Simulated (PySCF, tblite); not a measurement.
**C₃H₁₀B₂F₂Ge: geometry, infrared bands and NMR shifts**

What infrared bands and NMR shifts should C₃H₁₀B₂F₂Ge (`CC[BH][GeH2][CH2]B(F)F`) show?

Computed with tblite 0.8.0 and PySCF 2.14.0, with density-fitted response routines of our own, on a single molecule in the gas phase. Atoms are numbered from 0 throughout.

## Step 1: The molecule as given

18 atoms, charge 0, multiplicity 1; geometry from: force field or distance geometry start.

Bonds of the start (Å): C0–C1 1.51, C1–B2 1.59, B2–Ge3 2.00, Ge3–C4 1.92, C4–B5 1.57, B5–F6 1.43, B5–F7 1.46, C0–H8 1.10, C0–H9 1.11, C0–H10 1.12, C1–H11 1.12, C1–H12 1.09, B2–H13 1.20, Ge3–H14 1.56, Ge3–H15 1.57, C4–H16 1.10, C4–H17 1.11.

## Step 2: Optimising the geometry with GFN2-xTB

The job: settings as JSON, then the geometry in Å.

```
{"job": {"kind": "relax", "xc": "GFN2-xTB", "basis": "xTB"}, "charge": 0, "multiplicity": 1}
C     -2.850500     0.851000    -0.616500
C     -1.346400     0.826800    -0.494500
B     -0.854400    -0.679700    -0.604500
Ge     0.758200    -1.406900     0.321900
C      2.425700    -0.726100    -0.343600
B      2.619000     0.817400    -0.169700
F      1.586000     1.741900     0.187200
F      3.857100     1.400600    -0.690200
H     -3.253900     1.864600    -0.716300
H     -3.150900     0.170600    -1.437100
H     -3.247700     0.406600     0.326200
H     -1.069200     1.299200     0.479200
H     -0.953000     1.367000    -1.357000
H     -1.711500    -1.475300    -0.885400
H      0.616900    -1.266100     1.868600
H      0.785400    -2.956400     0.051500
H      2.542100    -0.988800    -1.410000
H      3.238400    -1.240200     0.213800
```

Command:

```sh
> OMP_NUM_THREADS=1 python probes_run.py task.json out
```

This one command runs all jobs of the session in turn.

The program printed:

```text
step      E/eV     max force
  0    -691.42532    3.506
  1    -691.93794    2.261
  2    -692.14003    2.755
  3    -692.22968    0.748
  4    -692.27841    0.486
  5    -692.32044    0.619
  6    -692.33450    0.419
  7    -692.35280    0.430
  8    -692.37123    0.552
  9    -692.39166    0.449
 10    -692.40605    0.321
 11    -692.41875    0.293
 12    -692.43114    0.442
 13    -692.44503    0.497
 14    -692.45720    0.306
 15    -692.46465    0.179
 16    -692.46928    0.164
 17    -692.47355    0.222
 18    -692.47753    0.175
 19    -692.48093    0.151
 20    -692.48353    0.127
 21    -692.48545    0.121
 22    -692.48689    0.091
 23    -692.48801    0.088
 24    -692.48903    0.097
 25    -692.49000    0.082
 26    -692.49089    0.083
 27    -692.49180    0.078
 28    -692.49284    0.109
 29    -692.49400    0.107
 30    -692.49507    0.083
 31    -692.49596    0.082
 32    -692.49683    0.073
 33    -692.49789    0.111
 34    -692.49909    0.108
 35    -692.50015    0.098
 36    -692.50103    0.096
 37    -692.50193    0.093
 38    -692.50295    0.105
 39    -692.50388    0.081
 40    -692.50453    0.060
 41    -692.50501    0.060
 42    -692.50556    0.066
 43    -692.50622    0.075
 44    -692.50678    0.051
 45    -692.50712    0.039
 46    -692.50738    0.041
 47    -692.50768    0.056
 48    -692.50803    0.050
 49    -692.50834    0.038
 50    -692.50859    0.038
 51    -692.50886    0.040
 52    -692.50924    0.054
 53    -692.50979    0.059
 54    -692.51054    0.065
 55    -692.51146    0.099
 56    -692.51258    0.122
 57    -692.51382    0.105
 58    -692.51502    0.080
 59    -692.51599    0.064
 60    -692.51678    0.064
 61    -692.51758    0.080
 62    -692.51848    0.065
 63    -692.51941    0.064
 64    -692.52031    0.070
 65    -692.52115    0.078
 66    -692.52171    0.070
 67    -692.52253    0.068
 68    -692.52321    0.047
 69    -692.52377    0.054
 70    -692.52438    0.056
 71    -692.52513    0.077
 72    -692.52592    0.073
 73    -692.52679    0.064
 74    -692.52799    0.089
 75    -692.52979    0.135
 76    -692.53260    0.187
 77    -692.53617    0.238
 78    -692.54202    0.216
 79    -692.54819    0.239
 80    -692.55450    0.195
 81    -692.55719    0.512
 82    -692.56689    0.249
 83    -692.57518    0.149
 84    -692.58381    0.389
 85    -692.59027    0.203
 86    -692.59481    0.159
 87    -692.59972    0.194
 88    -692.60223    0.121
 89    -692.60444    0.191
 90    -692.60633    0.115
 91    -692.60751    0.086
 92    -692.60846    0.095
 93    -692.60940    0.075
 94    -692.61075    0.088
 95    -692.61158    0.090
 96    -692.61283    0.086
 97    -692.61388    0.071
 98    -692.61497    0.069
 99    -692.61595    0.084
100    -692.61695    0.082
101    -692.61788    0.066
102    -692.61892    0.082
103    -692.62024    0.109
104    -692.62181    0.118
105    -692.62305    0.090
106    -692.62385    0.057
107    -692.62432    0.095
108    -692.62468    0.062
109    -692.62510    0.061
110    -692.62571    0.061
111    -692.62632    0.074
112    -692.62715    0.089
113    -692.62801    0.077
114    -692.62894    0.096
115    -692.62984    0.089
116    -692.63074    0.072
117    -692.63175    0.068
118    -692.63289    0.091
119    -692.63399    0.084
120    -692.63478    0.076
121    -692.63522    0.073
122    -692.63559    0.043
123    -692.63593    0.037
124    -692.63633    0.054
125    -692.63659    0.051
126    -692.63697    0.042
127    -692.63735    0.052
128    -692.63786    0.058
129    -692.63849    0.071
130    -692.63929    0.074
131    -692.64021    0.064
132    -692.64125    0.073
133    -692.64253    0.081
134    -692.64423    0.086
135    -692.64553    0.137
136    -692.64653    0.195
137    -692.64852    0.114
138    -692.64959    0.076
139    -692.65064    0.066
140    -692.65208    0.061
141    -692.65297    0.054
142    -692.65395    0.070
143    -692.65464    0.086
144    -692.65535    0.059
145    -692.65641    0.063
146    -692.65697    0.086
147    -692.65780    0.058
148    -692.65838    0.069
149    -692.65889    0.052
150    -692.65926    0.036
151    -692.65959    0.032
152    -692.65984    0.050
153    -692.66003    0.034
154    -692.66019    0.035
155    -692.66040    0.034
156    -692.66063    0.036
157    -692.66089    0.036
158    -692.66116    0.037
159    -692.66144    0.033
160    -692.66167    0.031
161    -692.66187    0.036
162    -692.66204    0.035
163    -692.66226    0.031
164    -692.66253    0.032
165    -692.66283    0.034
166    -692.66315    0.044
167    -692.66344    0.038
168    -692.66366    0.029
169    -692.66377    0.025
170    -692.66384    0.039
171    -692.66390    0.017
172    -692.66394    0.011
173    -692.66397    0.012
174    -692.66400    0.012
175    -692.66403    0.017
176    -692.66406    0.018
177    -692.66410    0.022
178    -692.66416    0.023
179    -692.66421    0.015
180    -692.66425    0.011
181    -692.66427    0.012
182    -692.66429    0.012
183    -692.66432    0.012
184    -692.66435    0.016
185    -692.66440    0.021
186    -692.66449    0.029
187    -692.66466    0.036
188    -692.66491    0.035
189    -692.66512    0.025
190    -692.66522    0.019
191    -692.66526    0.015
192    -692.66529    0.013
193    -692.66532    0.014
194    -692.66534    0.013
195    -692.66536    0.013
196    -692.66537    0.012
197    -692.66539    0.012
198    -692.66542    0.017
199    -692.66548    0.022
200    -692.66559    0.028
201    -692.66578    0.033
202    -692.66600    0.040
203    -692.66618    0.051
204    -692.66633    0.055
205    -692.66650    0.040
206    -692.66666    0.021
207    -692.66678    0.028
208    -692.66686    0.033
209    -692.66696    0.019
210    -692.66701    0.021
211    -692.66707    0.015
212    -692.66710    0.016
213    -692.66713    0.014
214    -692.66717    0.011
215    -692.66720    0.013
216    -692.66723    0.011
217    -692.66726    0.014
218    -692.66728    0.011
219    -692.66731    0.013
220    -692.66733    0.014
221    -692.66735    0.011
222    -692.66737    0.010
```

Relaxation path: (not every step is listed)

| step | energy from step 0 (eV) | largest force (eV/Å) |
| --- | --- | --- |
| 0 | 0.0000 | 3.5063 |
| 1 | -0.5126 | 2.2613 |
| 2 | -0.7147 | 2.7550 |
| 3 | -0.8044 | 0.7484 |
| 4 | -0.8531 | 0.4858 |
| 5 | -0.8951 | 0.6194 |
| 6 | -0.9092 | 0.4194 |
| 7 | -0.9275 | 0.4298 |
| 8 | -0.9459 | 0.5524 |
| 28 | -1.0675 | 0.1093 |
| 48 | -1.0827 | 0.0505 |
| 68 | -1.0979 | 0.0465 |
| 88 | -1.1769 | 0.1210 |
| 108 | -1.1994 | 0.0618 |
| 128 | -1.2125 | 0.0576 |
| 148 | -1.2331 | 0.0694 |
| 168 | -1.2383 | 0.0287 |
| 188 | -1.2396 | 0.0353 |
| 208 | -1.2415 | 0.0329 |
| 217 | -1.2419 | 0.0139 |
| 218 | -1.2420 | 0.0109 |
| 219 | -1.2420 | 0.0130 |
| 220 | -1.2420 | 0.0142 |
| 221 | -1.2420 | 0.0106 |
| 222 | -1.2420 | 0.0097 |

Close pairs (by a distance rule), those that changed most:

| bond | before (Å) | after (Å) | change (Å) |
| --- | --- | --- | --- |
| B5–F7 | 1.464 | 1.323 | -0.141 |
| Ge3–C4 | 1.920 | 2.026 | +0.105 |
| B5–F6 | 1.431 | 1.329 | -0.102 |
| Ge3–H15 | 1.573 | 1.516 | -0.057 |
| Ge3–H14 | 1.560 | 1.511 | -0.048 |
| B2–H13 | 1.203 | 1.169 | -0.034 |
| C4–B5 | 1.565 | 1.536 | -0.029 |
| C1–B2 | 1.589 | 1.560 | -0.029 |

The end geometry stands in the next job.

## Step 3: Infrared spectrum with GFN2-xTB

The job: settings as JSON, then the geometry in Å.

```
{"job": {"kind": "ir", "xc": "GFN2-xTB", "basis": "xTB"}, "charge": 0, "multiplicity": 1}
C     -2.797021     1.042930    -0.642947
C     -1.507490     0.595676     0.047625
B     -0.795209    -0.680737    -0.497222
Ge     0.835635    -1.366495     0.478304
C      2.512374    -0.865552    -0.541648
B      2.348804     0.647757    -0.750447
F      1.583912     1.151933    -1.713867
F      2.787997     1.565830     0.095376
H     -3.162831     1.977126    -0.220719
H     -2.628591     1.191680    -1.706734
H     -3.572050     0.289014    -0.523573
H     -1.682314     0.523913     1.127739
H     -0.765021     1.401561    -0.046988
H     -1.142388    -1.187218    -1.492126
H      1.072526    -0.839635     1.874567
H      1.021639    -2.859760     0.659567
H      2.501223    -1.432652    -1.469015
H      3.380046    -1.149054     0.045692
```

The program printed:

```text
mode    cm-1     km/mol
  1      13.5      0.96
  2      39.2      0.55
  3      43.7      1.01
  4      58.1      1.13
  5      82.9      2.11
  6     127.6      0.50
  7     160.4      1.51
  8     206.8      0.09
  9     275.6      0.40
 10     303.7      1.14
 11     375.6     40.66
 12     426.8     11.95
 13     447.7      5.62
 14     472.8      2.66
 15     567.8     71.52
 16     590.4     34.84
 17     639.6    198.32
 18     646.3     48.91
 19     731.2     26.49
 20     775.3     87.24
 21     803.7      8.08
 22     878.5    257.61
 23     909.1     22.21
 24     955.8      7.78
 25     970.0     57.26
 26     993.3     10.89
 27    1048.1    102.12
 28    1060.0      2.16
 29    1116.4     15.27
 30    1212.9      3.84
 31    1233.7    346.54
 32    1281.2    405.67
 33    1310.3     26.00
 34    1413.6      8.52
 35    1424.1     15.09
 36    1430.3     36.11
 37    1506.5      3.50
 38    1507.9      2.91
 39    1897.3    421.62
 40    1967.9    555.08
 41    2651.3     88.19
 42    2883.3     17.42
 43    2928.7     29.57
 44    3005.6     17.33
 45    3023.3     41.37
 46    3024.9     14.85
 47    3035.4     36.77
 48    3043.5     28.74
```

Which atoms move in the most intense modes:

| cm⁻¹ | km/mol | atoms |
| --- | --- | --- |
| 640 | 198.3 | H15 39 %, H14 27 %, B2 10 % |
| 878 | 257.6 | H14 47 %, H15 47 % |
| 1048 | 102.1 | H16 41 %, H17 34 %, C4 20 % |
| 1234 | 346.5 | B5 71 %, F6 16 % |
| 1281 | 405.7 | B5 69 %, F7 13 % |
| 1897 | 421.6 | H15 77 %, H14 22 % |
| 1968 | 555.1 | H14 77 %, H15 22 % |
| 2651 | 88.2 | H13 92 % |

## Step 4: NMR shieldings: PBE0/pcSseg-1

Same as in step 3 but for these lines:

```diff
@@ -1,2 +1,2 @@
-{"job": {"kind": "ir", "xc": "GFN2-xTB", "basis": "xTB"}, "charge": 0, "multiplicity": 1}
+{"job": {"kind": "nmr", "xc": "PBE0", "basis": "pcSseg-1"}, "charge": 0, "multiplicity": 1}
 C     -2.797021     1.042930    -0.642947
```

With the program's defaults for keys left out, this is: GIAO PBE0/pcSseg-1 NMR shielding, non-relativistic, gas phase.

The program printed:

```text
coarse grid: 68640 points
cycle   1  E = -2445.7857037470  dE = -5.267e-02  |g| = 1.083e+00  |ddm| = 3.748e+00
cycle   2  E = -2445.7176480402  dE =  6.806e-02  |g| = 1.239e+00  |ddm| = 1.226e+00
cycle   3  E = -2445.9126974843  dE = -1.950e-01  |g| = 1.073e-01  |ddm| = 7.632e-01
cycle   4  E = -2445.9141463076  dE = -1.449e-03  |g| = 4.636e-02  |ddm| = 8.241e-02
cycle   5  E = -2445.9144522162  dE = -3.059e-04  |g| = 6.771e-03  |ddm| = 2.982e-02
cycle   6  E = -2445.9144636500  dE = -1.143e-05  |g| = 1.777e-03  |ddm| = 8.737e-03
cycle   7  E = -2445.9144645690  dE = -9.189e-07  |g| = 4.340e-04  |ddm| = 2.285e-03
final grid: 146008 points
cycle   8  E = -2445.9144154394  dE = -4.048e-08  |g| = 5.114e-04  |ddm| = 2.100e-03
cycle   9  E = -2445.9144154074  dE =  3.202e-08  |g| = 6.430e-04  |ddm| = 1.014e-03
cycle  10  E = -2445.9144155016  dE = -9.421e-08  |g| = 4.302e-05  |ddm| = 5.451e-04
cycle  11  E = -2445.9144155020  dE = -4.320e-10  |g| = 1.095e-05  |ddm| = 4.484e-05
converged SCF energy = -2445.9144155020

GIAO shielding tensors (ppm)
atom      isotropic    diamagn.    paramagn.     s11        s22        s33       span
  0 C      171.559     243.476     -71.918    155.509    172.087    187.079     31.570
  1 C      148.473     255.508    -107.036    106.499    161.784    177.135     70.636
  2 B      -13.014     194.798    -207.812   -107.577    -58.117    126.654    234.231
  3 Ge    1586.750    2760.108   -1173.357   1498.402   1626.153   1635.696    137.294
  4 C      188.594     258.416     -69.823    181.948    184.999    198.833     16.885
  5 B       70.568     193.870    -123.302     32.644     82.175     96.884     64.240
  6 F      255.540     472.251    -216.712    104.216    297.109    365.293    261.077
  7 F      245.936     468.045    -222.108     86.765    288.412    362.632    275.867
  8 H       30.425      27.639       2.786     25.238     28.723     37.313     12.074
  9 H       30.209      28.797       1.412     26.272     28.576     35.778      9.506
 10 H       30.347      28.039       2.308     26.546     28.045     36.449      9.904
 11 H       29.140      33.580      -4.440     23.279     30.973     33.169      9.890
 12 H       29.819      34.608      -4.788     24.272     29.929     35.258     10.986
 13 H       21.622      32.019     -10.397     10.780     26.249     27.838     17.059
 14 H       28.006      32.431      -4.425     22.546     22.896     38.577     16.031
 15 H       27.500      31.080      -3.579     21.146     22.319     39.036     17.889
 16 H       31.104      31.266      -0.162     26.507     27.995     38.810     12.303
 17 H       31.103      29.613       1.491     26.542     27.597     39.171     12.629
```

Wall time 62 s (1 thread of Arm Neoverse N1, shared host); peak memory 0.88 GiB.

The references, computed at this level on geometries of the same kind, shield at (ppm): 1H TMS 31.72, 13C TMS 186.9, 19F CFCl3 170.9, 11B BF3·OEt2 100.1, 73Ge GeMe4 1331. Their shielding less the atom's gives the shift. The references are single molecules in the gas phase, so shifts against H2O, NH3, PH3, H3PO4 or CFCl3 are not on the usual liquid scales and can be off by tens of ppm. Atoms listed in one row are averaged.

| atoms | environment | σ (ppm) | δ (ppm) |
| --- | --- | --- | --- |
| C1 | sp3 CH2 bonded to B | 148.5 | 38.5 |
| C0 | methyl carbon | 171.6 | 15.4 |
| C4 | sp3 CH2 bonded to B and Ge | 188.6 | -1.7 |
| H13 | hydrogen on a boron bonded to C, Ge | 21.62 | 10.09 |
| H14, H15 | hydrogen on a germanium bonded to C, B | 27.75 | 3.96 |
| H11, H12 | hydrogen on an sp3 CH2 bonded to B | 29.48 | 2.24 |
| H8, H9, H10 | hydrogen on a methyl carbon | 30.33 | 1.39 |
| H16, H17 | hydrogen on an sp3 CH2 bonded to B and Ge | 31.10 | 0.61 |
| B2 | boron bonded to C, Ge, H | -13.0 | 113.1 |
| B5 | boron bonded to C, 2 F | 70.6 | 29.5 |
| Ge3 | germanium bonded to C, B, 2 H | 1587 | -256 |
| F6, F7 | fluorine bonded to B | 250.7 | -79.8 |

Charges from the same density, by scheme (e):

| atoms | Mulliken | IAO | Hirshfeld | ESP fit |
| --- | --- | --- | --- | --- |
| C0 | -0.25 | -0.41 | -0.12 | -0.33 |
| C1 | -0.51 | -0.39 | -0.14 | 0.24 |
| B2 | 0.18 | -0.03 | 0.12 | 0.13 |
| Ge3 | 0.01 | 0.49 | 0.27 | 0.20 |
| C4 | -0.68 | -0.67 | -0.23 | -0.63 |
| B5 | 0.80 | 0.70 | 0.28 | 0.67 |
| F6, F7 | -0.31 | -0.33 | -0.15 | -0.28 |

Mayer bond orders: C0–C1 1.06, C1–B2 1.01, B2–Ge3 0.96, Ge3–C4 0.92, C4–B5 1.01, B5–F6 1.06, B5–F7 1.11.

## Step 5: Summary of results

| quantity | value |
| --- | --- |
| strongest single infrared mode (GFN2-xTB) | 1968 cm⁻¹, 555 km/mol |
| zero-point energy (GFN2-xTB) | 79.3 kcal/mol |
| 13C shifts against TMS (PBE0/pcSseg-1) | 38.5, 15.4, -1.7 ppm |
| 1H shifts against TMS (PBE0/pcSseg-1, means over atoms taken as alike) | 10.09, 3.96, 2.24, 1.39, 0.61 ppm |
| 11B shifts against BF3·OEt2 (PBE0/pcSseg-1) | 113.1, 29.5 ppm |
| 73Ge shifts against GeMe4 (PBE0/pcSseg-1) | -256 ppm |
| 19F shifts against CFCl3 (PBE0/pcSseg-1, means over atoms taken as alike) | -79.8 ppm |

In words: The optimisation took 222 steps and gained 1.242 eV; among the close pairs (by a distance rule), B5–F7 changed most, from 1.464 to 1.323 Å. No mode is imaginary among the 48: a minimum at this level. The strongest single mode, at 1968 cm⁻¹, moves mainly H14. GFN2-xTB is a fitted tight-binding method: band positions and strengths are rough. Its intensities can rank the bands wrongly. At PBE0/pcSseg-1: The widest tensor belongs to F6, F7: span 268 ppm, with a paramagnetic part of -219 ppm. Spin-orbit coupling is left out, which matters for shieldings and couplings at and beside the heavy atoms.
